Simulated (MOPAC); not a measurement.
**SiN2H4BrCl (SMILES N[Si](N)(Cl)Br): PM6**

We compute a structure relaxation of SiN2H4BrCl. 

The calculation is run with MOPAC 23.2.5.

15 further runs of the same task are left out: 15 set aside as unsound or not needed.

**1. The structure to begin with**

SiN2H4BrCl has 9 atoms, charge 0, and is taken as a singlet. As SMILES, `N[Si](N)(Cl)Br`. All atoms were displaced at random from a relaxed shape. The run starts from this shape.

Bond lengths: N1–Si2 1.671 Å, Si2–N3 1.701 Å, Si2–Cl4 2.023 Å, Si2–Br5 2.254 Å, N1–H6 1.010 Å, N1–H7 1.001 Å, N3–H8 1.000 Å, N3–H9 1.001 Å. Some angles: N1–Si2–N3 109.6°, N1–Si2–Cl4 105.5°, N1–Si2–Br5 116.3°, N3–Si2–Cl4 117.1°, N3–Si2–Br5 103.1°, Cl4–Si2–Br5 105.6°, Si2–N1–H6 121.3°, Si2–N1–H7 121.1°, Si2–N3–H8 118.3°, Si2–N3–H9 122.2°.

**2. A structure relaxation at PM6**

The input, job.mop:

```
pm6 precise gnorm=0.01 mullik cycles=300 ef disp aux(precision=6) threads=1
BrClH4N2Si optimise
N[Si](N)(Cl)Br
N     -0.563761     1.263823    -0.481112
Si     0.218408    -0.205734    -0.341432
N     -0.028061    -0.836457     1.219222
Cl    -0.437324    -1.316744    -1.899779
Br     2.464583    -0.163558    -0.527859
H     -0.409782     2.005367     0.187650
H     -0.791888     1.644603    -1.378198
H     -0.967689    -0.942228     1.545481
H      0.609905    -1.483013     1.640465
```

Launch:

```sh
$ mopac job.mop
```

job.out:

```text
MOPAC v23.2.5
PM6 CALCULATION RESULTS

 *  PM6        - The PM6 Hamiltonian to be used
 *  PRECISE    - TIGHTER CRITERIA TO BE USED
 *  EF         - USE EF ROUTINE FOR MINIMUM SEARCH
 *  THREADS=1  - MULTI-THREADING NOT USED
 *  CYCLES=    - DO A MAXIMUM OF 300 STEPS
 *  GNORM      - EXIT WHEN GRADIENT NORM DROPS BELOW 0.010
 *  AUX        - OUTPUT AUXILIARY INFORMATION
 *  DISP       - PRINT DISPERSION AND HYDROGEN BOND ENERGIES
 *  MULLIK     - THE MULLIKEN ANALYSIS TO BE PERFORMED
pm6 precise gnorm=0.01 mullik cycles=300 ef disp aux(precision=6) threads=1
 BrClH4N2Si optimise
 N[Si](N)(Cl)Br
   ATOM   CHEMICAL          X               Y               Z
  NUMBER   SYMBOL      (ANGSTROMS)     (ANGSTROMS)     (ANGSTROMS)

     1       N         -0.56376100  *   1.26382300  *  -0.48111200  *
     2      Si          0.21840800  *  -0.20573400  *  -0.34143200  *
     3       N         -0.02806100  *  -0.83645700  *   1.21922200  *
     4      Cl         -0.43732400  *  -1.31674400  *  -1.89977900  *
     5      Br          2.46458300  *  -0.16355800  *  -0.52785900  *
     6       H         -0.40978200  *   2.00536700  *   0.18765000  *
     7       H         -0.79188800  *   1.64460300  *  -1.37819800  *
     8       H         -0.96768900  *  -0.94222800  *   1.54548100  *
     9       H          0.60990500  *  -1.48301300  *   1.64046500  *

          CARTESIAN COORDINATES

    NO.       ATOM           X           Y           Z

     1         N         -0.5638      1.2638     -0.4811
     2        Si          0.2184     -0.2057     -0.3414
     3         N         -0.0281     -0.8365      1.2192
     4        Cl         -0.4373     -1.3167     -1.8998
     5        Br          2.4646     -0.1636     -0.5279
     6         H         -0.4098      2.0054      0.1876
     7         H         -0.7919      1.6446     -1.3782
     8         H         -0.9677     -0.9422      1.5455
     9         H          0.6099     -1.4830      1.6405

           Empirical Formula: H4 N2 Si Cl Br  =     9 atoms

      MOLECULAR POINT GROUP   :   C1

      RHF CALCULATION, NO. OF DOUBLY OCCUPIED LEVELS = 16

          Geometry optimization using EF

          DIAGONAL MATRIX USED AS START HESSIAN

 CYCLE:     1 TIME:   0.016 TIME LEFT:  2.00D  GRAD.:    68.665 HEAT: -101.5605
 CYCLE:     2 TIME:   0.016 TIME LEFT:  2.00D  GRAD.:    70.556 HEAT: -103.5723
 CYCLE:     3 TIME:   0.016 TIME LEFT:  2.00D  GRAD.:    46.727 HEAT: -105.3176
 CYCLE:     4 TIME:   0.008 TIME LEFT:  2.00D  GRAD.:    50.551 HEAT: -106.2377
 CYCLE:     5 TIME:   0.016 TIME LEFT:  2.00D  GRAD.:    41.855 HEAT: -107.0337
 CYCLE:     6 TIME:   0.008 TIME LEFT:  2.00D  GRAD.:    43.498 HEAT: -107.6128
 CYCLE:     7 TIME:   0.008 TIME LEFT:  2.00D  GRAD.:    41.364 HEAT: -107.6733
 CYCLE:     8 TIME:   0.016 TIME LEFT:  2.00D  GRAD.:    23.492 HEAT: -108.3223
 CYCLE:     9 TIME:   0.008 TIME LEFT:  2.00D  GRAD.:    16.281 HEAT: -108.4839
 CYCLE:    10 TIME:   0.008 TIME LEFT:  2.00D  GRAD.:     9.700 HEAT: -108.6470
 CYCLE:    11 TIME:   0.008 TIME LEFT:  2.00D  GRAD.:     8.451 HEAT: -108.7115
 CYCLE:    12 TIME:   0.016 TIME LEFT:  2.00D  GRAD.:     5.928 HEAT: -108.7650
 CYCLE:    13 TIME:   0.008 TIME LEFT:  2.00D  GRAD.:     4.462 HEAT: -108.8298
 CYCLE:    14 TIME:   0.008 TIME LEFT:  2.00D  GRAD.:     4.073 HEAT: -108.8643
 CYCLE:    15 TIME:   0.008 TIME LEFT:  2.00D  GRAD.:     3.679 HEAT: -108.8981
 CYCLE:    16 TIME:   0.008 TIME LEFT:  2.00D  GRAD.:     3.293 HEAT: -108.9233
 CYCLE:    17 TIME:   0.016 TIME LEFT:  2.00D  GRAD.:     2.916 HEAT: -108.9521
 CYCLE:    18 TIME:   0.008 TIME LEFT:  2.00D  GRAD.:     2.291 HEAT: -108.9642
 CYCLE:    19 TIME:   0.008 TIME LEFT:  2.00D  GRAD.:     2.072 HEAT: -108.9778
 CYCLE:    20 TIME:   0.008 TIME LEFT:  2.00D  GRAD.:     1.584 HEAT: -108.9827
 CYCLE:    21 TIME:   0.008 TIME LEFT:  2.00D  GRAD.:     1.143 HEAT: -108.9935
 CYCLE:    22 TIME:   0.008 TIME LEFT:  2.00D  GRAD.:     0.752 HEAT: -108.9962
 CYCLE:    23 TIME:   0.016 TIME LEFT:  2.00D  GRAD.:     0.652 HEAT: -108.9980
 CYCLE:    24 TIME:   0.008 TIME LEFT:  2.00D  GRAD.:     0.504 HEAT: -108.9986
 CYCLE:    25 TIME:   0.008 TIME LEFT:  2.00D  GRAD.:     0.444 HEAT: -108.9992
 CYCLE:    26 TIME:   0.008 TIME LEFT:  2.00D  GRAD.:     0.473 HEAT: -108.9997
 CYCLE:    27 TIME:   0.016 TIME LEFT:  2.00D  GRAD.:     0.723 HEAT: -109.0018
 CYCLE:    28 TIME:   0.008 TIME LEFT:  2.00D  GRAD.:     0.662 HEAT: -109.0030
 CYCLE:    29 TIME:   0.008 TIME LEFT:  2.00D  GRAD.:     0.677 HEAT: -109.0053
 CYCLE:    30 TIME:   0.016 TIME LEFT:  2.00D  GRAD.:     0.390 HEAT: -109.0061
 CYCLE:    31 TIME:   0.008 TIME LEFT:  2.00D  GRAD.:     0.337 HEAT: -109.0063
 CYCLE:    32 TIME:   0.008 TIME LEFT:  2.00D  GRAD.:     0.494 HEAT: -109.0071
 CYCLE:    33 TIME:   0.008 TIME LEFT:  2.00D  GRAD.:     0.465 HEAT: -109.0074
 CYCLE:    34 TIME:   0.008 TIME LEFT:  2.00D  GRAD.:     0.584 HEAT: -109.0084
 CYCLE:    35 TIME:   0.016 TIME LEFT:  2.00D  GRAD.:     0.471 HEAT: -109.0089
 CYCLE:    36 TIME:   0.008 TIME LEFT:  2.00D  GRAD.:     0.359 HEAT: -109.0096
 CYCLE:    37 TIME:   0.008 TIME LEFT:  2.00D  GRAD.:     0.385 HEAT: -109.0101
 CYCLE:    38 TIME:   0.016 TIME LEFT:  2.00D  GRAD.:     0.670 HEAT: -109.0116
 CYCLE:    39 TIME:   0.008 TIME LEFT:  2.00D  GRAD.:     0.670 HEAT: -109.0125
 CYCLE:    40 TIME:   0.008 TIME LEFT:  2.00D  GRAD.:     0.714 HEAT: -109.0167
 CYCLE:    41 TIME:   0.016 TIME LEFT:  2.00D  GRAD.:     0.561 HEAT: -109.0176
 CYCLE:    42 TIME:   0.008 TIME LEFT:  2.00D  GRAD.:     0.441 HEAT: -109.0183
 CYCLE:    43 TIME:   0.008 TIME LEFT:  2.00D  GRAD.:     0.467 HEAT: -109.0186
 CYCLE:    44 TIME:   0.008 TIME LEFT:  2.00D  GRAD.:     0.574 HEAT: -109.0192
 CYCLE:    45 TIME:   0.016 TIME LEFT:  2.00D  GRAD.:     1.111 HEAT: -109.0235
 CYCLE:    46 TIME:   0.008 TIME LEFT:  2.00D  GRAD.:     1.489 HEAT: -109.0296
 CYCLE:    47 TIME:   0.008 TIME LEFT:  2.00D  GRAD.:     5.605 HEAT: -109.0247
 CYCLE:    48 TIME:   0.016 TIME LEFT:  2.00D  GRAD.:     1.063 HEAT: -109.0389
 CYCLE:    49 TIME:   0.008 TIME LEFT:  2.00D  GRAD.:     1.346 HEAT: -109.0428
 CYCLE:    50 TIME:   0.008 TIME LEFT:  2.00D  GRAD.:     4.670 HEAT: -109.0433
 CYCLE:    51 TIME:   0.008 TIME LEFT:  2.00D  GRAD.:     1.182 HEAT: -109.0511
 CYCLE:    52 TIME:   0.016 TIME LEFT:  2.00D  GRAD.:     1.375 HEAT: -109.0543
 CYCLE:    53 TIME:   0.016 TIME LEFT:  2.00D  GRAD.:     2.893 HEAT: -109.0640
 CYCLE:    54 TIME:   0.008 TIME LEFT:  2.00D  GRAD.:     2.089 HEAT: -109.0716
 CYCLE:    55 TIME:   0.016 TIME LEFT:  2.00D  GRAD.:     3.171 HEAT: -109.0831
 CYCLE:    56 TIME:   0.023 TIME LEFT:  2.00D  GRAD.:     2.513 HEAT: -109.0857
 CYCLE:    57 TIME:   0.008 TIME LEFT:  2.00D  GRAD.:     0.856 HEAT: -109.0908
 CYCLE:    58 TIME:   0.016 TIME LEFT:  2.00D  GRAD.:     2.607 HEAT: -109.0949
 CYCLE:    59 TIME:   0.008 TIME LEFT:  2.00D  GRAD.:     3.070 HEAT: -109.0957
 CYCLE:    60 TIME:   0.008 TIME LEFT:  2.00D  GRAD.:     1.158 HEAT: -109.0995
 CYCLE:    61 TIME:   0.016 TIME LEFT:  2.00D  GRAD.:     1.485 HEAT: -109.1023
 CYCLE:    62 TIME:   0.008 TIME LEFT:  2.00D  GRAD.:     1.469 HEAT: -109.1041
 CYCLE:    63 TIME:   0.008 TIME LEFT:  2.00D  GRAD.:     2.258 HEAT: -109.1053
 CYCLE:    64 TIME:   0.016 TIME LEFT:  2.00D  GRAD.:     0.776 HEAT: -109.1088
 CYCLE:    65 TIME:   0.008 TIME LEFT:  2.00D  GRAD.:     1.006 HEAT: -109.1096
 CYCLE:    66 TIME:   0.008 TIME LEFT:  2.00D  GRAD.:     0.635 HEAT: -109.1106
 CYCLE:    67 TIME:   0.016 TIME LEFT:  2.00D  GRAD.:     0.521 HEAT: -109.1111
 CYCLE:    68 TIME:   0.008 TIME LEFT:  2.00D  GRAD.:     0.526 HEAT: -109.1114
 CYCLE:    69 TIME:   0.008 TIME LEFT:  2.00D  GRAD.:     0.718 HEAT: -109.1118
 CYCLE:    70 TIME:   0.016 TIME LEFT:  2.00D  GRAD.:     0.467 HEAT: -109.1124
 CYCLE:    71 TIME:   0.008 TIME LEFT:  2.00D  GRAD.:     0.345 HEAT: -109.1129
 CYCLE:    72 TIME:   0.008 TIME LEFT:  2.00D  GRAD.:     0.296 HEAT: -109.1138
 CYCLE:    73 TIME:   0.008 TIME LEFT:  2.00D  GRAD.:     0.183 HEAT: -109.1139
 CYCLE:    74 TIME:   0.016 TIME LEFT:  2.00D  GRAD.:     0.116 HEAT: -109.1139
 CYCLE:    75 TIME:   0.008 TIME LEFT:  2.00D  GRAD.:     0.050 HEAT: -109.1139
 CYCLE:    76 TIME:   0.008 TIME LEFT:  2.00D  GRAD.:     0.032 HEAT: -109.1139
 CYCLE:    77 TIME:   0.008 TIME LEFT:  2.00D  GRAD.:     0.032 HEAT: -109.1139
 CYCLE:    78 TIME:   0.008 TIME LEFT:  2.00D  GRAD.:     0.011 HEAT: -109.1139
 CYCLE:    79 TIME:   0.008 TIME LEFT:  2.00D  GRAD.:     0.011 HEAT: -109.1139
 CYCLE:    80 TIME:   0.016 TIME LEFT:  2.00D  GRAD.:     0.005 HEAT: -109.1139

     GRADIENT =  0.00453 IS LESS THAN CUTOFF =  0.01000

 -------------------------------------------------------------------------------
 pm6 precise gnorm=0.01 mullik cycles=300 ef disp aux(precision=6) threads=1
 BrClH4N2Si optimise
 N[Si](N)(Cl)Br

     GEOMETRY OPTIMISED USING EIGENVECTOR FOLLOWING (EF).
     SCF FIELD WAS ACHIEVED

                              PM6 CALCULATION

          FINAL HEAT OF FORMATION =       -109.11395 KCAL/MOL =    -456.53275 KJ/MOL

          TOTAL ENERGY            =     -22458.10325 KCAL/MOL = ELECTRONIC ENERGY + CORE-CORE REPULSION
          ENERGY OF ATOMS         =      22348.98931 KCAL/MOL
                              SUM =       -109.11395 KCAL/MOL
          DISPERSION ENERGY       =          0.00000 KCAL/MOL
                              SUM =       -109.11395 KCAL/MOL = FINAL HEAT OF FORMATION

          TOTAL ENERGY            =       -973.87553 EV
          ELECTRONIC ENERGY       =      -3017.50163 EV
          CORE-CORE REPULSION     =       2043.62609 EV
          COSMO AREA              =        137.41 SQUARE ANGSTROMS
          COSMO VOLUME            =        130.76 CUBIC ANGSTROMS

          GRADIENT NORM           =          0.00453          =       0.00151 PER ATOM
          IONIZATION POTENTIAL    =          9.736823 EV
          HOMO LUMO ENERGIES (EV) =         -9.737  0.139
          NO. OF FILLED LEVELS    =         16
          MOLECULAR WEIGHT        =        175.4875         POINT GROUP:  C1

          MOLECULAR DIMENSIONS (Angstroms)

            Atom       Atom       Distance
            H     9    H     7     4.52815
            H     8   Br     5     3.80589
            H     6   Cl     4     3.70008

          SCF CALCULATIONS        =         86

          WALL-CLOCK TIME         =      0.852 SECONDS
          COMPUTATION TIME        =      0.751 SECONDS

   ATOM   CHEMICAL          X               Y               Z
  NUMBER   SYMBOL      (ANGSTROMS)     (ANGSTROMS)     (ANGSTROMS)

     1       N         -0.33302104  *   1.30501175  *  -0.57578493  *
     2      Si          0.26798671  *  -0.26329709  *  -0.39508662  *
     3       N         -0.00985499  *  -0.97309434  *   1.11260055  *
     4      Cl         -0.52411012  *  -1.37408690  *  -1.87533550  *
     5      Br          2.36612274  *  -0.04507692  *  -0.42638317  *
     6       H          0.04601269  *   2.12252527  *  -0.11343773  *
     7       H         -1.14809301  *   1.56178815  *  -1.11869424  *
     8       H         -0.73411571  *  -0.71677200  *   1.76800657  *
     9       H          0.47837994  *  -1.79797109  *   1.44465836  *

                             CARTESIAN COORDINATES

   1    N       -0.333021037     1.305011755    -0.575784928
   2   Si        0.267986707    -0.263297093    -0.395086619
   3    N       -0.009854992    -0.973094335     1.112600550
   4   Cl       -0.524110117    -1.374086901    -1.875335504
   5   Br        2.366122744    -0.045076925    -0.426383173
   6    H        0.046012694     2.122525269    -0.113437731
   7    H       -1.148093010     1.561788149    -1.118694244
   8    H       -0.734115708    -0.716771996     1.768006570
   9    H        0.478379940    -1.797971092     1.444658362

           Empirical Formula: H4 N2 Si Cl Br  =     9 atoms

      MOLECULAR POINT GROUP   :   C1

                  EIGENVALUES
 -30.93849 -30.57252 -27.57112 -25.71980 -18.34677 -17.15343 -17.01092 -14.42454
 -13.58228 -12.28379 -11.70319 -11.49968 -11.20220 -10.69234 -10.03835  -9.73682
   0.13854   0.73484   0.92817   0.97668   1.72212   1.96648   2.16736   2.97492
   3.36453   5.99740   6.11343   6.75825   6.83053  89.15561  89.19957  89.25897
  89.44986  89.45686 114.19421 114.21457 114.24808 114.30633 114.31720

              NET ATOMIC CHARGES AND DIPOLE CONTRIBUTIONS

  ATOM NO.   TYPE          CHARGE      No. of ELECS.   s-Pop       p-Pop       d-Pop
    1          N          -0.538981        5.5390     1.46883     4.07015
    2         Si           0.375501        3.6245     0.93306     1.38925     1.30219
    3          N          -0.526056        5.5261     1.46910     4.05696
    4         Cl          -0.146804        7.1468     1.99140     5.15279     0.00262
    5         Br          -0.160560        7.1606     1.94675     5.20919     0.00463
    6          H           0.252292        0.7477     0.74771
    7          H           0.248705        0.7513     0.75130
    8          H           0.243160        0.7568     0.75684
    9          H           0.252742        0.7473     0.74726
 DIPOLE           X         Y         Z       TOTAL
 POINT-CHG.    -1.677     1.027     1.963     2.779
 HYBRID        -0.007     0.173     0.315     0.360
 SUM           -1.684     1.200     2.278     3.077

          ATOMIC ORBITAL ELECTRON POPULATIONS

     Atom    s        px        py        pz      x^2-y^2     xz        z^2       yz        xy
    1  N   1.46883   1.35207   1.23434   1.48374
    2 Si   0.93306   0.46029   0.45080   0.47816   0.24392   0.20432   0.31132   0.30972   0.23292
    3  N   1.46910   1.38093   1.35899   1.31704
    4 Cl   1.99140   1.78602   1.73110   1.63567   0.00043   0.00045   0.00068   0.00073   0.00033
    5 Br   1.94675   1.44862   1.87186   1.88870   0.00149   0.00114   0.00062   0.00018   0.00121
    6  H   0.74771
    7  H   0.75130
    8  H   0.75684
    9  H   0.74726

           MULLIKEN POPULATION ANALYSIS

        MULLIKEN POPULATIONS AND CHARGES

      NO.  ATOM   POPULATION      CHARGE
        1    N     5.777751     -0.777751
        2   Si     3.154452      0.845548
        3    N     5.762808     -0.762808
        4   Cl     7.246338     -0.246338
        5   Br     7.207371     -0.207371
        6    H     0.709298      0.290702
        7    H     0.714022      0.285978
        8    H     0.718724      0.281276
        9    H     0.709235      0.290765

          Chemical-Potential Equalization

          Energy                    =                  NaN   kcal/mol
          Pot(1)                    =                  NaN   eV
          Dipole correction(1)      =                  NaN   au

 *                    *
 * JOB ENDED NORMALLY *
 *                    *

 TOTAL JOB TIME:             0.86 SECONDS

 == MOPAC DONE ==
```

Run time: 0.88 s. Hardware: 1 thread of Arm Neoverse N1, shared host.

Step by step:

```csv
step,energy from the first frame kept (eV),largest force (eV/Å)
0,0.0000,1.9720
4,-0.2373,1.0596
8,-0.3002,0.3538
12,-0.3152,0.1056
16,-0.3205,0.0680
20,-0.3223,0.0271
24,-0.3226,0.0118
28,-0.3228,0.0165
32,-0.3229,0.0099
36,-0.3230,0.0090
40,-0.3234,0.0150
44,-0.3236,0.0257
48,-0.3245,0.0384
52,-0.3254,0.0737
56,-0.3265,0.0271
60,-0.3270,0.0370
64,-0.3274,0.0315
68,-0.3275,0.0215
72,-0.3275,0.0052
76,-0.3275,0.0008
79,-0.3275,0.0001
```

After the run. Bond lengths: N1–Si2 1.689 Å, Si2–N3 1.689 Å, Si2–Cl4 2.013 Å, Si2–Br5 2.110 Å, N1–H6 1.013 Å, N1–H7 1.012 Å, N3–H8 1.010 Å, N3–H9 1.014 Å. Some angles: N1–Si2–N3 115.3°, N1–Si2–Cl4 107.1°, N1–Si2–Br5 104.8°, N3–Si2–Cl4 111.1°, N3–Si2–Br5 102.7°, Cl4–Si2–Br5 115.9°, Si2–N1–H6 124.6°, Si2–N1–H7 125.4°, Si2–N3–H8 126.2°, Si2–N3–H9 123.7°.

**3. Results**

Level: PM6.

```
               quantity            value
total energy at the end     -35.78927 Eh
          dipole moment           3.08 D
            HOMO energy         -9.74 eV
            LUMO energy          0.14 eV
          HOMO–LUMO gap          9.88 eV
      heat of formation  -109.1 kcal/mol
```

What this shows: At the final geometry: Bond lengths: N1–Si2 1.689 Å, Si2–N3 1.689 Å, Si2–Cl4 2.013 Å, Si2–Br5 2.110 Å, N1–H6 1.013 Å, N1–H7 1.012 Å, N3–H8 1.010 Å, N3–H9 1.014 Å. Some angles: N1–Si2–N3 115.3°, N1–Si2–Cl4 107.1°, N1–Si2–Br5 104.8°, N3–Si2–Cl4 111.1°, N3–Si2–Br5 102.7°, Cl4–Si2–Br5 115.9°, Si2–N1–H6 124.6°, Si2–N1–H7 125.4°, Si2–N3–H8 126.2°, Si2–N3–H9 123.7°. The optimisation took 79 steps and changed the energy by -0.328 eV.
